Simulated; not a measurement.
**TiGa2: what a guessed cell relaxes into**

Aim: relax a trial structure of TiGa2 and see where it ends.

Computed with an electronic-structure code (DFT PBE, scalar-relativistic, plane waves, PAW, unless a step's input says otherwise).

**1. Starting point**

It takes space group Fd-3m (No. 227, cubic). The conventional cell has a = 7.795 Å, b = 7.795 Å, c = 7.795 Å, α = 90.00°, β = 90.00°, γ = 90.00°. Around Ti (site symmetry -43m) lie 12 Ga at 3.23 Å and 4 Ti at 3.38 Å. Ga (site symmetry -3m) has 6 Ga at 2.76 Å as nearest neighbours.

As a file:

```
Ti Ga
1.0
     0.00000    3.89738    3.89738
     3.89738    0.00000    3.89738
     3.89738    3.89738    0.00000
Ti Ga
2 4
Direct
  0.50000 0.50000 0.50000
  0.75000 0.75000 0.75000
  0.12500 0.12500 0.12500
  0.62500 0.12500 0.12500
  0.12500 0.12500 0.62500
  0.12500 0.62500 0.12500
```

The cell is invented: species swapped into a database cell of ZrV2 (Fd-3m, No. 227), with Ti on the Zr sites and Ga on the V sites. Its size is a rough estimate.

**2. A first look at the guess**

input.yaml reads:

```yaml
crystal:
  lattice:
    - [0.0, 3.89738216, 3.89738216]
    - [3.89738216, 0.0, 3.89738216]
    - [3.89738216, 3.89738216, 0.0]
  atoms:
    - { symbol: Ti, position: [0.5, 0.5, 0.5] }
    - { symbol: Ti, position: [0.75, 0.75, 0.75] }
    - { symbol: Ga, position: [0.125, 0.125, 0.125] }
    - { symbol: Ga, position: [0.625, 0.125, 0.125] }
    - { symbol: Ga, position: [0.125, 0.125, 0.625] }
    - { symbol: Ga, position: [0.125, 0.625, 0.125] }
basis:
  ecutwfc: 420
kpoints:
  mp_grid: { grid: [4, 4, 4] }
hamiltonian:
  xc: pbe
scf:
  occupations: { method: gaussian, width: 0.1 }
  lower_state_search: "off"
output:
  forces: true
  stress: true
  eigenvalues: true
```

Command:

```console
$ dft run input.yaml --threads 1 --pin off --max-ram 2560MiB --backend cpu --events-out ev --progress --plain --runs-dir out
```

Standard output, cut to the lines that bear on the results:

```text
[...]
SCF converged after 6 iterations
Free energy (F): -20131.770690 eV
[...]
E sigma→0 (E₀):  -20131.765901 eV
Entropy (-TS):   -0.009579 eV (-1.596 meV/atom)
Fermi energy:    10.091668 eV
[...]
--- Forces (eV/Å), atoms counted from 1 ---
  atom   1  Ti    -0.00000000    -0.00000000    -0.00000000
  atom   2  Ti    -0.00000000    -0.00000000    -0.00000000
  atom   3  Ga     0.00000000     0.00000000     0.00000000
  atom   4  Ga     0.00000000     0.00000000    -0.00000000
  atom   5  Ga     0.00000000     0.00000000    -0.00000000
  atom   6  Ga     0.00000000    -0.00000000     0.00000000
[...]
--- Stress (GPa, compression-positive) ---
      -14.044604       0.000000      -0.000000
       -0.000000     -14.044604      -0.000000
        0.000000      -0.000000     -14.044604
  P = ⅓ Tr σ = -14.0446 GPa (-140.446 kbar)
--- Band table (eV; the first three rows and the last of 8) ---
[...]
```

Wall time 3 s (1 thread of Arm Neoverse V1, shared host); peak memory 0.38 GiB.

The probe gives pressure -14.0 GPa, largest force 0.00 eV/Å, gap on this mesh 0.23 eV. A guess like this is first relaxed loosely on the coarse mesh.

[end of part 1 of 3]
